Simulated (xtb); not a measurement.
# [CoBrCl5]3− ([CoBrCl5]3-) at GFN2-xTB

Aim: vibrational wavenumbers of [CoBrCl5]3− ([CoBrCl5]3-). 

Program for the calculation: xtb 6.7.1.

7 further runs of the same task are left out: 7 set aside as unsound or not needed.

**1. Starting point**

[CoBrCl5]3−: 7 atoms, total charge -3, spin state quintet. As SMILES, `[Cl][Co-3]([Cl])([Cl])([Cl])([Cl])[Br]`. The shape was relaxed beforehand at GFN2-xTB.

Bond lengths: Co1–Br2 2.607 Å, Co1–Cl3 2.468 Å, Co1–Cl4 2.449 Å, Co1–Cl5 2.449 Å, Co1–Cl6 2.449 Å, Co1–Cl7 2.449 Å. Some angles: Br2–Co1–Cl3 180.0°, Br2–Co1–Cl4 90.7°, Br2–Co1–Cl5 90.7°, Br2–Co1–Cl6 90.7°, Br2–Co1–Cl7 90.7°, Cl3–Co1–Cl4 89.3°, Cl3–Co1–Cl5 89.3°, Cl3–Co1–Cl6 89.3°, Cl3–Co1–Cl7 89.3°, Cl4–Co1–Cl5 178.6°.

**2. The harmonic vibrations at GFN2-xTB**

File input.inp:

```
$hess
   step=0.001
$end
```

File geom.xyz:

```xyz
7

Co     0.000052    -0.000031    -0.002332
Br    -0.020703    -0.012996     2.604150
Cl     0.019914     0.011675    -2.469891
Cl     2.449044     0.004105    -0.013273
Cl    -2.448415    -0.002917    -0.052712
Cl    -0.007806     2.448859    -0.021372
Cl     0.007915    -2.448704    -0.044570
```

Started as:

```bash
xtb geom.xyz --chrg -3 --uhf 4 --hess --input input.inp > out.txt
```

Log:

```text
* xtb version 6.7.1
[...]
          :  # basis functions                  70          :
[...]
          :  # electrons                        54          :
[...]
          :  Hamiltonian                  GFN2-xTB          :
[...]
          :  net charge                         -3          :
          :  unpaired electrons                  4          :
[...]
   *** convergence criteria satisfied after 23 iterations ***
[...]
         ::                     SUMMARY                     ::
         :::::::::::::::::::::::::::::::::::::::::::::::::::::
         :: total energy             -31.074167003757 Eh    ::
         :: gradient norm              0.000141330282 Eh/a0 ::
         :: HOMO-LUMO gap             10.668651330165 eV    ::
         ::.................................................::
         :: SCC energy               -31.074776933826 Eh    ::
         :: -> isotropic ES            0.774928515318 Eh    ::
         :: -> anisotropic ES         -0.089571890360 Eh    ::
         :: -> anisotropic XC         -0.064270246782 Eh    ::
         :: -> dispersion             -0.014549496496 Eh    ::
         :: repulsion energy           0.000609930069 Eh    ::
         :: add. restraining           0.000000000000 Eh    ::
         :: total charge              -3.000000000207 e     ::
         :::::::::::::::::::::::::::::::::::::::::::::::::::::
[...]
        29        1.0000            0.0270566               0.7362 (HOMO)
        30                          0.4191208              11.4049 (LUMO)
[...]
     #   Z          covCN         q      C6AA      α(0)
     1  27 Co       3.853     0.618   133.072    23.634
     2  35 Br       0.690    -0.490   197.826    22.673
     3  17 Cl       0.622    -0.629   119.561    16.718
     4  17 Cl       0.641    -0.625   119.594    16.722
     5  17 Cl       0.641    -0.625   119.593    16.722
     6  17 Cl       0.641    -0.625   119.593    16.722
     7  17 Cl       0.641    -0.625   119.594    16.722
[...]
     #   Z sym  total        # sym  WBO       # sym  WBO       # sym  WBO
 ---------------------------------------------------------------------------
     1  27 Co   3.492 --     2 Br   0.684     6 Cl   0.566     5 Cl   0.566
                             4 Cl   0.566     7 Cl   0.566     3 Cl   0.543
     2  35 Br   0.757 --     1 Co   0.684
     3  17 Cl   0.618 --     1 Co   0.543
     4  17 Cl   0.631 --     1 Co   0.566
Molecule has the following symmetry elements: (C4) (C2) 4*(sigma)
It seems to be the C4v point group
     5  17 Cl   0.631 --     1 Co   0.566
     6  17 Cl   0.631 --     1 Co   0.566
     7  17 Cl   0.631 --     1 Co   0.566
 ---------------------------------------------------------------------------
[...]
molecular dipole:
                 x           y           z       tot (Debye)
 q only:       -0.005      -0.003       0.675
   full:        0.007       0.005      -0.928       2.360
molecular quadrupole (traceless):
[...]
 projected vibrational frequencies (cm⁻¹)
eigval :       -0.00    -0.00    -0.00     0.00     0.00     0.00
eigval :       59.98    60.33    70.68    85.35   104.20   104.36
eigval :      114.38   116.19   121.56   121.76   121.89   165.21
eigval :      191.31   191.62   204.20
 reduced masses (amu)
   1: 51.39   2: 44.14   3: 48.87   4: 53.66   5: 41.17   6: 51.84   7: 46.42   8: 46.50
   9: 35.45  10: 64.51  11: 42.66  12: 42.57  13: 35.46  14: 35.45  15: 38.45  16: 39.60
  17: 38.52  18: 51.56  19: 50.84  20: 50.82  21: 38.42
[...]
         ::                  THERMODYNAMIC                  ::
         :::::::::::::::::::::::::::::::::::::::::::::::::::::
         :: total free energy         -31.112639949901 Eh   ::
         ::.................................................::
         :: total energy              -31.074167005071 Eh   ::
         :: zero point energy           0.004175908241 Eh   ::
         :: G(RRHO) w/o ZPVE           -0.042648853071 Eh   ::
         :: G(RRHO) contrib.           -0.038472944830 Eh   ::
         :::::::::::::::::::::::::::::::::::::::::::::::::::::
[...]
          | TOTAL ENERGY              -31.074167005071 Eh   |
          | TOTAL ENTHALPY            -31.055765126513 Eh   |
          | TOTAL FREE ENERGY         -31.112639949901 Eh   |
          | GRADIENT NORM               0.000141370627 Eh/α |
[...]
```

Standard error:

```text
normal termination of xtb
```

It also wrote vibspectrum:

```text
$vibrational spectrum
#  mode     symmetry     wave number   IR intensity    selection rules
#                         cm**(-1)      (km*mol⁻¹)        IR
     1                      -0.00         0.00000          -
     2                      -0.00         0.00000          -
     3                      -0.00         0.00000          -
     4                       0.00         0.00000          -
     5                       0.00         0.00000          -
     6                       0.00         0.00000          -
     7        a             59.98         0.68056         YES
     8        a             60.33         0.53950         YES
     9        a             70.68         0.00003         NO
    10        a             85.35         1.45930         YES
    11        a            104.20         0.41505         YES
    12        a            104.36         0.25768         YES
    13        a            114.38         0.01763         YES
    14        a            116.19         0.00009         NO
    15        a            121.56         0.04105         YES
    16        a            121.76         0.00642         NO
    17        a            121.89         0.02190         YES
    18        a            165.21        25.01751         YES
    19        a            191.31       105.70297         YES
    20        a            191.62       106.45072         YES
    21        a            204.20        16.82691         YES
$end
```

Wall time 1.7 s (1 thread of Intel Xeon at 2.50GHz (Skylake/Cascade Lake), shared host).

**3. Results**

Level: GFN2-xTB.

| quantity | value |
| --- | --- |
| total energy | -31.07417 Eh |
| HOMO energy (partly filled) | 0.74 eV |
| LUMO energy | 11.40 eV |
| dispersion energy | -38.20 kJ/mol |
| mean polarisability (D4 model) | 129.9 bohr³ |
| lowest harmonic wavenumber | 60 cm⁻¹ |
| highest harmonic wavenumber | 204 cm⁻¹ |
| zero-point energy | 11.0 kJ/mol |

In words: All 15 modes are real, so the shape is a minimum at this level. Mulliken charges run from -0.63 on Cl3 to +0.62 on Co1. The HOMO lies at positive energy, 0.74 eV: the electron is unbound at this level or held by a compact basis; values depend on the basis.
